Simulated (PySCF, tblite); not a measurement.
# C₇H₈BFSi: geometry, infrared bands and NMR shifts

Aim: predict the infrared bands and NMR shifts of C₇H₈BFSi (`CC#CC1=C(F)C=CB[SiH2]1`).

Programs: tblite 0.8.0 and PySCF 2.14.0, with density-fitted response routines of our own. Each step states its level of theory. These are calculated values for one molecule in the gas phase, unless marked as measured. Atoms are numbered from 0 throughout.

### Step 1. Starting geometry

18 atoms, charge 0, multiplicity 1; geometry from: force field or distance geometry start.

Bonds of the start (Å): C0–C1 1.47, C1–C2 1.18, C2–C3 1.42, C3–C4 1.30, C4–F5 1.37, C4–C6 1.44, C6–C7 1.28, C7–B8 1.56, B8–Si9 1.96, Si9–C3 1.86, C0–H10 1.11, C0–H11 1.11, C0–H12 1.10, C6–H13 1.10, C7–H14 1.12, B8–H15 1.20, Si9–H16 1.46, Si9–H17 1.45.

### Step 2. Geometry optimisation with GFN2-xTB

What the job is given:

```
{"job": {"kind": "relax", "xc": "GFN2-xTB", "basis": "xTB"}, "charge": 0, "multiplicity": 1}
C      3.952600    -0.576500    -0.284100
C      2.500200    -0.342000    -0.282700
C      1.334600    -0.143400    -0.266100
C     -0.068300     0.086800    -0.272500
C     -0.513500     1.297500    -0.395200
F      0.427400     2.284800    -0.545800
C     -1.885400     1.726000    -0.446100
C     -2.893500     0.951100    -0.343600
B     -2.924700    -0.601300    -0.172900
Si    -1.147700    -1.405600    -0.035000
H      4.520400     0.337000    -0.028200
H      4.197900    -1.362100     0.459600
H      4.273100    -0.888000    -1.288100
H     -2.072900     2.806100    -0.567100
H     -3.904300     1.426400    -0.391700
H     -3.820500    -1.240600    -0.642300
H     -0.911000    -2.394800    -1.080200
H     -1.073200    -1.955100     1.305600
```

On the command line:

```console
$ OMP_NUM_THREADS=1 python probes_run.py task.json out
```

One launch serves the whole session: the jobs run in the order shown.

Log:

```text
step      E/eV     max force
  0    -724.20937    6.176
  1    -724.29030    7.008
  2    -724.59352    3.814
  3    -724.71192    1.940
  4    -724.77248    0.697
  5    -724.81142    0.506
  6    -724.86813    0.723
  7    -724.89160    0.411
  8    -724.91047    0.312
  9    -724.92352    0.443
 10    -724.93584    0.375
 11    -724.94449    0.273
 12    -724.94954    0.166
 13    -724.95217    0.150
 14    -724.95460    0.156
 15    -724.95709    0.140
 16    -724.95885    0.129
 17    -724.95994    0.084
 18    -724.96088    0.087
 19    -724.96199    0.097
 20    -724.96312    0.096
 21    -724.96409    0.080
 22    -724.96501    0.085
 23    -724.96614    0.076
 24    -724.96739    0.065
 25    -724.96826    0.055
 26    -724.96871    0.045
 27    -724.96910    0.045
 28    -724.96964    0.057
 29    -724.97030    0.056
 30    -724.97086    0.051
 31    -724.97123    0.060
 32    -724.97153    0.059
 33    -724.97193    0.049
 34    -724.97239    0.052
 35    -724.97276    0.055
 36    -724.97302    0.052
 37    -724.97328    0.044
 38    -724.97358    0.040
 39    -724.97387    0.038
 40    -724.97408    0.029
 41    -724.97422    0.030
 42    -724.97436    0.028
 43    -724.97453    0.037
 44    -724.97470    0.034
 45    -724.97482    0.023
 46    -724.97490    0.020
 47    -724.97499    0.023
 48    -724.97513    0.033
 49    -724.97529    0.031
 50    -724.97544    0.024
 51    -724.97556    0.023
 52    -724.97568    0.026
 53    -724.97582    0.031
 54    -724.97596    0.029
 55    -724.97608    0.022
 56    -724.97616    0.018
 57    -724.97623    0.019
 58    -724.97631    0.033
 59    -724.97642    0.039
 60    -724.97655    0.032
 61    -724.97669    0.029
 62    -724.97682    0.030
 63    -724.97693    0.026
 64    -724.97700    0.021
 65    -724.97705    0.018
 66    -724.97709    0.017
 67    -724.97712    0.015
 68    -724.97716    0.015
 69    -724.97721    0.018
 70    -724.97728    0.024
 71    -724.97737    0.021
 72    -724.97744    0.022
 73    -724.97749    0.015
 74    -724.97752    0.012
 75    -724.97755    0.012
 76    -724.97757    0.016
 77    -724.97761    0.015
 78    -724.97763    0.015
 79    -724.97766    0.013
 80    -724.97768    0.012
 81    -724.97770    0.015
 82    -724.97772    0.011
 83    -724.97774    0.015
 84    -724.97777    0.014
 85    -724.97780    0.013
 86    -724.97784    0.014
 87    -724.97787    0.012
 88    -724.97791    0.012
 89    -724.97794    0.013
 90    -724.97799    0.014
 91    -724.97804    0.016
 92    -724.97808    0.016
 93    -724.97812    0.012
 94    -724.97814    0.012
 95    -724.97817    0.011
 96    -724.97820    0.012
 97    -724.97822    0.011
 98    -724.97824    0.011
 99    -724.97826    0.010
100    -724.97829    0.015
101    -724.97833    0.014
102    -724.97834    0.006
```

Along the way: (not every step is listed)

```csv
step,energy from step 0 (eV),largest force (eV/Å)
0,0.0000,6.1759
1,-0.0809,7.0076
2,-0.3841,3.8141
3,-0.5025,1.9398
4,-0.5631,0.6966
5,-0.6020,0.5063
6,-0.6588,0.7229
7,-0.6822,0.4105
8,-0.7011,0.3116
16,-0.7495,0.1289
24,-0.7580,0.0650
32,-0.7622,0.0587
40,-0.7647,0.0292
48,-0.7658,0.0325
56,-0.7668,0.0182
64,-0.7676,0.0208
72,-0.7681,0.0219
80,-0.7683,0.0121
88,-0.7685,0.0122
96,-0.7688,0.0124
97,-0.7688,0.0112
98,-0.7689,0.0108
99,-0.7689,0.0102
100,-0.7689,0.0151
101,-0.7690,0.0139
102,-0.7690,0.0064
```

Distances of close pairs at the start and the end, largest changes first:

```csv
bond,before (Å),after (Å),change (Å)
C6–C7,1.276,1.361,+0.085
C3–C4,1.296,1.353,+0.057
C3–Si9,1.857,1.909,+0.052
C7–B8,1.562,1.525,-0.037
C7–H14,1.118,1.086,-0.032
C0–C1,1.471,1.443,-0.029
C2–C3,1.422,1.394,-0.027
Si9–H17,1.451,1.477,+0.026
```

The end geometry stands in the next job.

### Step 3. Harmonic vibrations with GFN2-xTB

What the job is given:

```
{"job": {"kind": "ir", "xc": "GFN2-xTB", "basis": "xTB"}, "charge": 0, "multiplicity": 1}
C      3.966259    -0.610695    -0.224548
C      2.548060    -0.347991    -0.251103
C      1.360144    -0.133835    -0.275396
C     -0.017874     0.078481    -0.299388
C     -0.534928     1.320758    -0.436513
F      0.320970     2.384058    -0.553276
C     -1.905255     1.716362    -0.481389
C     -3.009349     0.925280    -0.397881
B     -2.986234    -0.590546    -0.232147
Si    -1.214626    -1.399416    -0.135623
H      4.515529     0.292217     0.042646
H      4.189334    -1.393668     0.500758
H      4.294444    -0.943724    -1.209815
H     -2.025098     2.789242    -0.598616
H     -3.952024     1.460439    -0.459193
H     -4.001182    -1.177198    -0.173806
H     -0.774061    -2.313137    -1.208823
H     -0.782868    -2.050310     1.117696
```

Log:

```text
mode    cm-1     km/mol
  1      -7.7      0.30
  2      57.2      1.39
  3      68.5      1.50
  4     115.8      1.31
  5     139.3      0.01
  6     240.0      1.86
  7     250.0      0.75
  8     262.1      5.77
  9     300.4      6.83
 10     316.5     16.56
 11     350.8      4.56
 12     366.2      6.27
 13     406.2      1.61
 14     416.7     16.75
 15     497.7      0.01
 16     544.9     11.86
 17     619.3     19.79
 18     636.5     45.94
 19     650.8      3.21
 20     652.3     56.64
 21     733.5     45.22
 22     790.7    179.02
 23     811.0     33.83
 24     916.7     48.50
 25     933.2     16.35
 26     952.8     17.42
 27     961.4      0.41
 28    1009.3     12.74
 29    1028.0      4.37
 30    1130.6     23.71
 31    1159.9    117.17
 32    1240.8      1.96
 33    1299.8     41.09
 34    1386.1     23.22
 35    1391.5     32.65
 36    1447.4      7.01
 37    1449.8     11.73
 38    1515.4    393.54
 39    1585.5     11.27
 40    2146.8    471.14
 41    2162.0    148.90
 42    2324.6    269.92
 43    2618.8    193.60
 44    2992.6     17.98
 45    2996.7     21.91
 46    3004.5     35.91
 47    3017.0     46.41
 48    3035.7     56.98
```

Which atoms move in the most intense modes:

```csv
cm⁻¹,km/mol,atoms
791,179.0,"H16 47 %, H17 47 %"
1160,117.2,"C4 29 %, H13 23 %, B8 18 %"
1515,393.5,"C6 37 %, C4 26 %, C7 18 %, C3 16 %"
2147,471.1,"H17 50 %, H16 47 %"
2162,148.9,"H16 50 %, H17 47 %"
2325,269.9,"C1 50 %, C2 48 %"
2619,193.6,H15 92 %
3036,57.0,"H13 74 %, H14 18 %"
```

### Step 4. Shielding tensors: PBE0/pcSseg-1

The job, as its differences from that of step 3:

```diff
@@ -1,2 +1,2 @@
-{"job": {"kind": "ir", "xc": "GFN2-xTB", "basis": "xTB"}, "charge": 0, "multiplicity": 1}
+{"job": {"kind": "nmr", "xc": "PBE0", "basis": "pcSseg-1"}, "charge": 0, "multiplicity": 1}
 C      3.966259    -0.610695    -0.224548
```

Level: GIAO PBE0/pcSseg-1 NMR shielding, non-relativistic, gas phase.

Log:

```text
coarse grid: 16360 points
cycle   1  E = -684.8563612247  dE =  1.474e+00  |g| = 5.875e-01  |ddm| = 4.486e+00
cycle   2  E = -684.7821580747  dE =  7.420e-02  |g| = 8.465e-01  |ddm| = 1.401e+00
cycle   3  E = -684.9285131188  dE = -1.464e-01  |g| = 1.406e-01  |ddm| = 8.397e-01
cycle   4  E = -684.9330145318  dE = -4.501e-03  |g| = 6.147e-02  |ddm| = 2.097e-01
cycle   5  E = -684.9338439072  dE = -8.294e-04  |g| = 2.805e-02  |ddm| = 7.402e-02
cycle   6  E = -684.9340235884  dE = -1.797e-04  |g| = 7.485e-03  |ddm| = 3.282e-02
cycle   7  E = -684.9340359329  dE = -1.234e-05  |g| = 2.702e-03  |ddm| = 9.256e-03
cycle   8  E = -684.9340376832  dE = -1.750e-06  |g| = 4.734e-04  |ddm| = 3.453e-03
final grid: 156176 points
cycle   9  E = -684.9989611801  dE = -4.167e-05  |g| = 7.641e-03  |ddm| = 8.457e-02
cycle  10  E = -684.9989545260  dE =  6.654e-06  |g| = 9.807e-03  |ddm| = 2.133e-02
cycle  11  E = -684.9989756163  dE = -2.109e-05  |g| = 1.642e-03  |ddm| = 1.172e-02
cycle  12  E = -684.9989761107  dE = -4.944e-07  |g| = 4.861e-04  |ddm| = 1.947e-03
cycle  13  E = -684.9989761587  dE = -4.807e-08  |g| = 2.338e-04  |ddm| = 5.932e-04
cycle  14  E = -684.9989761715  dE = -1.280e-08  |g| = 4.219e-05  |ddm| = 2.238e-04
cycle  15  E = -684.9989761719  dE = -3.395e-10  |g| = 2.347e-05  |ddm| = 5.946e-05
converged SCF energy = -684.9989761719

GIAO shielding tensors (ppm)
atom      isotropic    diamagn.    paramagn.     s11        s22        s33       span
  0 C      179.164     254.844     -75.680    172.278    173.786    191.429     19.151
  1 C       61.221     270.362    -209.141     13.937     20.846    148.878    134.941
  2 C      100.499     244.923    -144.424     10.747     16.609    274.141    263.394
  3 C       57.081     274.941    -217.859    -27.360     27.800    170.804    198.164
  4 C        9.803     249.888    -240.085    -92.953     50.525     71.837    164.790
  5 F      236.485     478.917    -242.431    115.850    290.865    302.741    186.891
  6 C       28.146     255.350    -227.204    -71.688     13.554    142.572    214.259
  7 C       43.524     257.248    -213.724    -83.039     32.506    181.104    264.143
  8 B       20.147     197.459    -177.312    -70.427    -13.122    143.989    214.416
  9 Si     427.646     882.783    -455.137    389.890    411.155    481.893     92.004
 10 H       29.268      28.761       0.507     24.106     27.669     36.030     11.924
 11 H       29.231      29.317      -0.086     24.256     27.735     35.702     11.446
 12 H       29.224      28.145       1.079     24.477     27.475     35.720     11.243
 13 H       24.119      29.684      -5.564     22.042     22.084     28.233      6.191
 14 H       23.939      27.859      -3.920     21.195     23.223     27.400      6.205
 15 H       23.600      29.179      -5.579     16.644     26.707     27.450     10.806
 16 H       27.364      28.953      -1.589     23.489     26.487     32.116      8.626
 17 H       27.353      29.205      -1.852     23.490     26.464     32.106      8.616
```

Wall time 88 s (1 thread of Arm Neoverse N1, shared host); peak memory 0.95 GiB.

The references, computed at this level on geometries of the same kind, shield at (ppm): ¹H TMS 31.72, ¹³C TMS 186.9, ²⁹Si TMS 349.2, ¹⁹F CFCl3 170.9, ¹¹B BF3·OEt2 100.1. Their shielding less the atom's gives the shift. The references are single molecules in the gas phase, so shifts against H2O, NH3, PH3, H3PO4 or CFCl3 are not on the usual liquid scales and can be off by tens of ppm. Atoms listed in one row are averaged.

```csv
atoms,environment,σ (ppm),δ (ppm),δ scaled to CDCl3
C4,fully substituted alkene carbon,9.8,177.1,171.0
C6,alkene CH,28.1,158.8,153.1
C7,alkene CH,43.5,143.4,138.0
C3,fully substituted alkene carbon,57.1,129.8,124.8
C1,alkyne carbon,61.2,125.7,120.8
C2,alkyne carbon,100.5,86.4,82.4
C0,propargylic methyl carbon,179.2,7.8,5.7
H15,"hydrogen on a boron bonded to C, Si, in a 6-membered ring",23.60,8.12,–
H14,hydrogen on an alkene CH,23.94,7.78,7.44
H13,hydrogen on an alkene CH,24.12,7.60,7.27
"H16, H17","hydrogen on a silicon bonded to C, B, in a 6-membered ring",27.36,4.36,–
"H10, H11, H12",hydrogen on a propargylic methyl carbon,29.24,2.48,2.44
F5,vinylic fluorine,236.5,-65.5,–
B8,"boron bonded to C, Si, H, in a 6-membered ring",20.1,79.9,–
Si9,"silicon bonded to C, B, 2 H, in a 6-membered ring",427.6,-78.5,–
```

The scaled column applies a straight-line fit of computed shieldings to shifts measured in CDCl3, and one for carbons that bear F (root-mean-square error 0.16 ppm for H, 1.9 ppm for C).

The run also stored atomic charges by several schemes (e):

```csv
atoms,Mulliken,IAO,Hirshfeld,ESP fit
C0,-0.20,-0.44,-0.09,-0.57
C1,-0.31,-0.02,-0.03,0.29
C2,0.28,-0.06,-0.07,-0.43
C3,-0.69,-0.28,-0.09,0.06
C4,0.36,0.28,0.09,0.27
F5,-0.29,-0.28,-0.09,-0.20
C6,-0.12,-0.09,-0.01,-0.13
C7,-0.30,-0.27,-0.12,-0.35
B8,0.03,-0.17,0.05,0.22
Si9,0.61,0.60,0.26,0.13
```

Mayer bond orders: C0–C1 1.25, C1–C2 2.25, C2–C3 1.22, C3–C4 1.61, C4–F5 0.93, C4–C6 1.22, C6–C7 1.67, C7–B8 1.11, B8–Si9 0.95, Si9–C3 0.76.

Ring of atoms C3, C4, C6, C7, B8, Si9: NICS(0) 2.9, NICS(1) -0.4, NICS(1)zz 3.9 ppm (means of both faces).

### Step 5. Summary of results

| quantity | value |
| --- | --- |
| strongest single infrared mode (GFN2-xTB) | 2147 cm⁻¹, 471 km/mol |
| zero-point energy (GFN2-xTB) | 75.7 kcal/mol |
| ¹³C shifts against TMS (PBE0/pcSseg-1) | 177.1, 158.8, 143.4, 129.8, 125.7, 86.4, 7.8 ppm |
| ¹H shifts against TMS (PBE0/pcSseg-1, means over atoms taken as alike) | 8.12, 7.78, 7.60, 4.36, 2.48 ppm |
| ¹⁹F shifts against CFCl3 (PBE0/pcSseg-1) | -65.5 ppm |
| ¹¹B shifts against BF3·OEt2 (PBE0/pcSseg-1) | 79.9 ppm |
| ²⁹Si shifts against TMS (PBE0/pcSseg-1) | -78.5 ppm |

In words: Relaxing lowered the energy by 0.769 eV in 102 steps; the close pair that moved most is C6–C7, from 1.276 to 1.361 Å. The lowest mode is slightly imaginary (8i cm⁻¹), a soft motion within the noise of the Hessian, so the minimum is not strictly shown. The strongest single mode, at 2147 cm⁻¹, moves mainly H17 and H16. GFN2-xTB is a fitted tight-binding method: band positions and strengths are rough. Its intensities can rank the bands wrongly.
